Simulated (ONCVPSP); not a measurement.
**An ONCV potential for P, from input to tests**

Do these settings give a usable potential? It is generated, then checked for transferability, scattering, ghosts and hardness.

Program: ONCVPSP 4.0.1. Reference atom: revPBE, scalar-relativistic, spherical and spin-unpolarised. All values are calculated.

## Step 1: The atom and the settings

Typed settings, in words:

```
element                 : phosphorus (P, Z = 15)
type                    : optimised norm-conserving Vanderbilt (ONCV)
frozen core             : [Ne]
valence charge          : 5
reference configuration : 3s1.5 3p3.5
partial waves           : 3s: rc 1.20 bohr, ncon 3, nbas 6, qcut 4.8 1/bohr, 2 projectors, debl 3.8 Ha; 3p: rc 2.05 bohr, ncon 5, nbas 9, qcut 3.2 1/bohr, 2 projectors, debl 1.5 Ha; d scattering state at 0.04 Ha: rc 2.20 bohr, ncon 3, nbas 7, qcut 5.1 1/bohr, 2 projectors, debl 1.2 Ha
local potential         : polynomial inside 0.85 bohr (lpopt 2, dvloc0 0 Ha)
core correction         : not asked for
```

An earlier all-electron run gives the scale for the radii.

All-electron outer shells of the reference configuration (revPBE, scalar-relativistic, ld1.x):

```
shell  level (eV)  outermost node (bohr)  outermost maximum (bohr)
   2s     -174.89                   0.14                      0.42
   2p     -125.23                      –                      0.36
   3s      -14.30                   0.65                      1.58
   3p       -5.77                   0.64                      1.83
```

## Step 2: Generating the potential

P.dat

```
# ATOM AND REFERENCE CONFIGURATION
# atsym  z   nc   nv     iexc    psfile
  P 15.00    3    2  -102130      upf
#
#   n    l    f
    1    0    2.00
    2    0    2.00
    2    1    6.00
    3    0    1.50
    3    1    3.50
#
# PSEUDOPOTENTIAL AND OPTIMIZATION
# lmax
    2
#
#   l,   rc,      ep,       ncon, nbas, qcut
    0    1.20    0.00    3    6    4.80
    1    2.05    0.00    5    9    3.20
    2    2.20    0.04    3    7    5.10
#
# LOCAL POTENTIAL
# lloc, lpopt,  rc(5),   dvloc0
    4    2    0.85    0.00
#
# VANDERBILT-KLEINMAN-BYLANDER PROJECTORs
# l, nproj, debl
    0    2    3.80
    1    2    1.50
    2    2    1.20
#
# MODEL CORE CHARGE
# icmod, fcfact, rcfact
    0    0.00    0.00
#
# LOG DERIVATIVE ANALYSIS
# epsh1, epsh2, depsh
   -2.00    5.00    0.02
#
# OUTPUT GRID
# rlmax, drl
    6.00    0.01
#
# TEST CONFIGURATIONS
# ncnf
    4
# nvcnf
#   n    l    f
    2
    3    0    2.00
    3    1    3.00
#
    2
    3    0    2.00
    3    1    2.00
#
    2
    3    0    2.00
    3    1    1.00
#
    2
    3    0    1.00
    3    1    4.00
#
```

Launch:

```bash
$ oncvpsp.x < P.dat > P.out
```

Output in P.out (without the consistency checks and plot data):

```text
ONCVPSP  (Optimized Norm-Conservinng Vanderbilt PSeudopotential)
scalar-relativistic version 4.0.1

#   n    l    f        energy (Ha)
    1    0    2.00    -7.6636819E+01
    2    0    2.00    -6.4270026E+00
    2    1    6.00    -4.6022776E+00
    3    0    1.50    -5.2554110E-01
    3    1    3.50    -2.1208145E-01

Reference configufation results
  iterations    27
  all-electron total energy (Ha)   -3.41842561D+02

Begin loop to  construct optimized pseudo wave functions
and semi-local pseudopoentials for all angular momenta

   Wellstate for l =  0  n =  5
     eigenvalue =   3.2745
     asymptotic potential =   3.7745
     half-point radius =  2.8964

Calculating optimized projector #   1

 for l=   0

    Fraction of norm inside rc  0.148844
    Optimizing pswf for qcut=   4.81 a_B^-1,  ecut=  11.57 Ha
    Residual kinetic energy error=  9.35D-04 Ha

    Energy error per electron        Cutoff
         Ha          eV             Ha
         0.01000     0.27211        6.65
         0.00100     0.02721       11.63
         0.00010     0.00272       87.11

Calculating optimized projector #   2

 for l=   0

    Fraction of norm inside rc  0.082048
    Optimizing pswf for qcut=   4.81 a_B^-1,  ecut=  11.57 Ha
    Residual kinetic energy error=  5.22D-02 Ha

    Energy error per electron        Cutoff
         Ha          eV             Ha
         0.01000     0.27211       18.67
         0.00100     0.02721       63.52
         0.00010     0.00272      120.19
         0.00001     0.00027      163.97

   Wellstate for l =  1  n =  5
     eigenvalue =   1.2879
     asymptotic potential =   1.7879
     half-point radius =  5.0082

Calculating optimized projector #   1

 for l=   1

    Fraction of norm inside rc  0.450762
    Optimizing pswf for qcut=   3.19 a_B^-1,  ecut=   5.10 Ha
    Residual kinetic energy error=  3.00D-04 Ha

    Energy error per electron        Cutoff
         Ha          eV             Ha
         0.01000     0.27211        2.98
         0.00100     0.02721        4.31
         0.00010     0.00272       10.01
         0.00001     0.00027       52.75

Calculating optimized projector #   2

 for l=   1

    Fraction of norm inside rc  0.118371
    Optimizing pswf for qcut=   3.19 a_B^-1,  ecut=   5.10 Ha
    Residual kinetic energy error=  1.02D-03 Ha

    Energy error per electron        Cutoff
         Ha          eV             Ha
         0.01000     0.27211        3.85
         0.00100     0.02721        5.25
         0.00010     0.00272       10.79
         0.00001     0.00027       30.82

   Wellstate for l =  2  n =  3
     eigenvalue =   0.0400
     asymptotic potential =   0.5400
     half-point radius = 34.3483

   Wellstate for l =  2  n =  4
     eigenvalue =   1.2400
     asymptotic potential =   1.7400
     half-point radius =  3.6672

Calculating optimized projector #   1

 for l=   2

    Fraction of norm inside rc  0.009666
    Optimizing pswf for qcut=   5.09 a_B^-1,  ecut=  12.98 Ha
    Residual kinetic energy error=  6.05D-07 Ha

    Energy error per electron        Cutoff
         Ha          eV             Ha
         0.01000     0.27211        0.79
         0.00100     0.02721        4.06
         0.00010     0.00272        7.55
         0.00001     0.00027       10.23

Calculating optimized projector #   2

 for l=   2

    Fraction of norm inside rc  0.352272
    Optimizing pswf for qcut=   5.09 a_B^-1,  ecut=  12.98 Ha
    Residual kinetic energy error=  1.12D-03 Ha

    Energy error per electron        Cutoff
         Ha          eV             Ha
         0.01000     0.27211       10.34
         0.00100     0.02721       13.40
         0.00010     0.00272       32.56
         0.00001     0.00027       53.24

Construct Vanderbilt / Kleinmman-Bylander projectors

B matrix Hermiticity error, ll=   0
   1   2   -1.9199E-04

  Orthonormal projector coefficients -1.1886E+01  4.0520E+00

B matrix Hermiticity error, ll=   1
   1   2   -5.3654E-05

  Orthonormal projector coefficients  3.7076E+00  4.2828E-01

B matrix Hermiticity error, ll=   2
   1   2    5.9819E-06

  Orthonormal projector coefficients -2.5547E+00 -1.3325E+00

Pseudoatom total energy   -6.248428

Diagnostic tests using Vanderbilt-Kleinman-Bylander pseudopotentials
  1 or more projectors used as specified by nproj input data

   l    rcore       rmatch      e in        delta e   norm test  slope test

   0   1.2015364   1.2380176  -0.5255411  -0.0000750   0.9999396   1.0002602
run_diag: lschvkbbe ERROR   2   1   0  60  3.27445890E+00  2.89701301E+00
   0   1.2015364   1.2380176   3.2744589  -0.3774459   0.2520184   0.3218430

   1   2.0585205   2.1210216  -0.2120814  -0.0000009   1.0000205   1.0000320
   1   2.0585205   2.1210216   1.2879186   0.0000025   1.0001256   1.0001256

   2   2.2117242   2.2788769   0.0400000  -0.0000431   0.9999976   0.9999976
   2   2.2117242   2.2788769   1.2400000   0.0000018   1.0001358   1.0001358

 Testing for bound ghosts
   n   l    E NL Schr. Eq   E Basis Diag.   E Cutoff

       0                       -7.028062    128.29  WARNING - GHOST(-)
   1   0       -0.525616       -0.475664    128.29

   2   1       -0.212082       -0.207935     92.97

 Testing for highly-localized positive-energy ghosts
       l    <radius>/rc     E Basis Diag.   E Cutoff

Test configuration 0

   n   l     f        eae           eps        diff
   1   0  2.0000  -76.63681911
   2   0  2.0000   -6.42700262
   2   1  6.0000   -4.60227756
   3   0  1.5000   -0.52554110   -0.52561612   -7.50D-05
   3   1  3.5000   -0.21208145   -0.21208235   -9.04D-07

    Total energies and differences
      AE_ref= -3.41842561D+02  AE_tst= -3.41842561D+02  dif=  0.00D+00
      PS_ref= -6.24842822D+00  PS_tst= -6.24842822D+00  dif= -8.88D-16
      PSP excitation error=  8.88D-16

Test configuration 1

   n   l     f        eae           eps        diff
   1   0  2.0000  -76.60692672
   2   0  2.0000   -6.39799778
   2   1  6.0000   -4.57346459
   3   0  2.0000   -0.51234722   -0.51240985   -6.26D-05
   3   1  3.0000   -0.20141990   -0.20142850   -8.60D-06

    Total energies and differences
      AE_ref= -3.41842561D+02  AE_tst= -3.41998661D+02  dif= -1.56D-01
      PS_ref= -6.24842822D+00  PS_tst= -6.40456423D+00  dif= -1.56D-01
      PSP excitation error=  3.59D-05

Test configuration 2

   n   l     f        eae           eps        diff
   1   0  2.0000  -77.00564727
   2   0  2.0000   -6.78896001
   2   1  6.0000   -4.96514519
   3   0  2.0000   -0.85507114   -0.85524373   -1.73D-04
   3   1  2.0000   -0.52165960   -0.52179972   -1.40D-04

    Total energies and differences
      AE_ref= -3.41842561D+02  AE_tst= -3.41641922D+02  dif=  2.01D-01
      PS_ref= -6.24842822D+00  PS_tst= -6.04773848D+00  dif=  2.01D-01
      PSP excitation error= -5.04D-05

Test configuration 3

   n   l     f        eae           eps        diff
   1   0  2.0000  -77.49640122
   2   0  2.0000   -7.26307533
   2   1  6.0000   -5.44069573
   3   0  2.0000   -1.24693626   -1.24726691   -3.31D-04
   3   1  1.0000   -0.89112245   -0.89146617   -3.44D-04

    Total energies and differences
      AE_ref= -3.41842561D+02  AE_tst= -3.40939090D+02  dif=  9.03D-01
      PS_ref= -6.24842822D+00  PS_tst= -5.34463029D+00  dif=  9.04D-01
      PSP excitation error= -3.27D-04

Test configuration 4

   n   l     f        eae           eps        diff
   1   0  2.0000  -76.66578355
   2   0  2.0000   -6.45516385
   2   1  6.0000   -4.63023461
   3   0  1.0000   -0.53811863   -0.53820459   -8.60D-05
   3   1  4.0000   -0.22229102   -0.22228074    1.03D-05

    Total energies and differences
      AE_ref= -3.41842561D+02  AE_tst= -3.41685236D+02  dif=  1.57D-01
      PS_ref= -6.24842822D+00  PS_tst= -6.09105745D+00  dif=  1.57D-01
      PSP excitation error= -4.64D-05
```

Run time: 2.5 s. Hardware: 1 thread, shared host.

Partial waves on a coarse radial grid (AE all-electron, PS pseudo):

```csv
r (bohr),3p AE,3p PS
0.110,-0.1483,0.0072
0.220,-0.2784,0.0283
0.330,-0.2912,0.0616
0.440,-0.2201,0.1056
0.550,-0.1056,0.1591
0.660,0.0239,0.2199
0.770,0.1518,0.2853
0.880,0.2689,0.3517
0.990,0.3713,0.4162
1.100,0.4579,0.4770
1.210,0.5294,0.5331
1.320,0.5859,0.5831
1.430,0.6283,0.6246
1.540,0.6580,0.6558
1.650,0.6766,0.6758
1.760,0.6856,0.6854
1.870,0.6865,0.6865
1.980,0.6809,0.6809
2.090,0.6699,0.6699
2.200,0.6546,0.6546
2.310,0.6361,0.6361
2.420,0.6150,0.6150
2.530,0.5922,0.5922
2.640,0.5682,0.5682
2.750,0.5434,0.5434
2.860,0.5183,0.5182
```

## Step 3: Transferability, from the output's test configurations

Excitation and ionisation energies from 3s1.5 3p3.5, with the error of the potential.

```csv
valence configuration,charge,ΔE all-electron (eV),error AE − PS (meV)
3s2 3p3,0,-4.248,+1.0
3s2 3p2,+1,5.460,-1.4
3s2 3p1,+2,24.585,-8.9
3s1 3p4,0,4.281,-1.3
```

## Step 4: Logarithmic derivatives

Taken from the files of the generation run. The phase is arctan(r·R′/R) of the radial function R, unwrapped, with energies in Ha. A pole is an energy at which the radial function vanishes at the test radius. The pseudo phase is shifted by a multiple of π to meet the all-electron one at the reference energy. Levels narrower than the energy grid can be missing from the poles. The last column is the largest difference on the grid between −0.5 and +0.5 Ha.

```tsv
channel	radius (bohr)	reference (Ha)	poles AE	poles PS	window around the reference with phases within 0.05 rad (Ha)	largest difference near zero (rad)
s	1.22	-0.53	none	none	the whole range	0.001
p	2.08	-0.21	0.92	0.92	below 2.8	0.000
d	2.24	0.04	1.23, 4.87	1.23, 4.45	below 2.3	0.000
```

Phases (rad) along the scan:

```csv
E (Ha),s AE,s PS,p AE,p PS
-1.98,0.822,0.821,1.182,1.181
-1.62,0.697,0.697,1.097,1.096
-1.26,0.533,0.533,0.943,0.943
-0.90,0.320,0.320,0.600,0.599
-0.54,0.059,0.059,-0.213,-0.213
-0.18,-0.225,-0.225,-0.986,-0.986
0.18,-0.492,-0.493,-1.310,-1.310
0.54,-0.714,-0.715,-1.466,-1.466
0.90,-0.886,-0.887,-1.566,-1.566
1.26,-1.017,-1.017,-1.646,-1.646
1.62,-1.117,-1.117,-1.728,-1.728
1.98,-1.195,-1.195,-1.836,-1.837
2.34,-1.256,-1.257,-2.023,-2.027
2.70,-1.307,-1.307,-2.489,-2.516
3.06,-1.349,-1.349,-3.552,-3.616
3.42,-1.384,-1.384,-4.172,-4.208
3.78,-1.414,-1.414,-4.394,-4.420
4.14,-1.441,-1.441,-4.502,-4.524
4.50,-1.464,-1.464,-4.566,-4.588
4.86,-1.486,-1.486,-4.611,-4.635
```

## Step 5: Plane-wave cutoff and ghosts

Read off the output, the cutoffs (Ha) at which the residual kinetic energy of the hardest occupied pseudo-wave falls to 1 and 0.1 mHa per electron: 12 Ha and 87 Ha.

The program's own ghost test: GHOST(-) flagged for s at -191.2 eV; no localised positive-energy state flagged.

Cutoff (Ha) at which the first wave of each channel reaches a given error (Ha per electron):

```
  error      s     p    d
1.0e-02    6.6   3.0  0.8
3.2e-03    8.3   3.6  2.2
1.0e-03   11.6   4.3  4.1
3.2e-04   49.5   5.5  5.9
1.0e-04   87.1  10.0  7.6
3.2e-05  111.8  31.8  9.0
```

## Step 6: Outcome

| quantity | value |
| --- | --- |
| cutoffs for 1 and 0.1 mHa per electron, occupied waves | 12 Ha and 87 Ha |
| bound ghosts | s at -191.24 eV |
| GHOST(+) flags | none at low energy |
| largest test error (AE − PS) | -8.9 meV, for 3s2 3p1 |
| largest phase difference near zero energy, channels read | 0.001 rad |

It has a bound ghost (s), a state that the atom doesn't have, and that rules the file out. By total energies transferability is good: the largest error is 8.9 meV on 24.6 eV, for 3s2 3p1. Atomic tests can pass in spite of a ghost, since they solve only for the levels asked. By its cutoff, 12 Ha for the looser tolerance, it is soft on the atom at that tolerance. The tighter tolerance needs 87 Ha, and converged work needs a cutoff nearer that. At the looser tolerance the 3s wave is the slowest; 3p needs 4 Ha. Near zero energy the phases of the channels with partial waves agree within 0.001 rad. All of this concerns the isolated atom, not yet a solid.
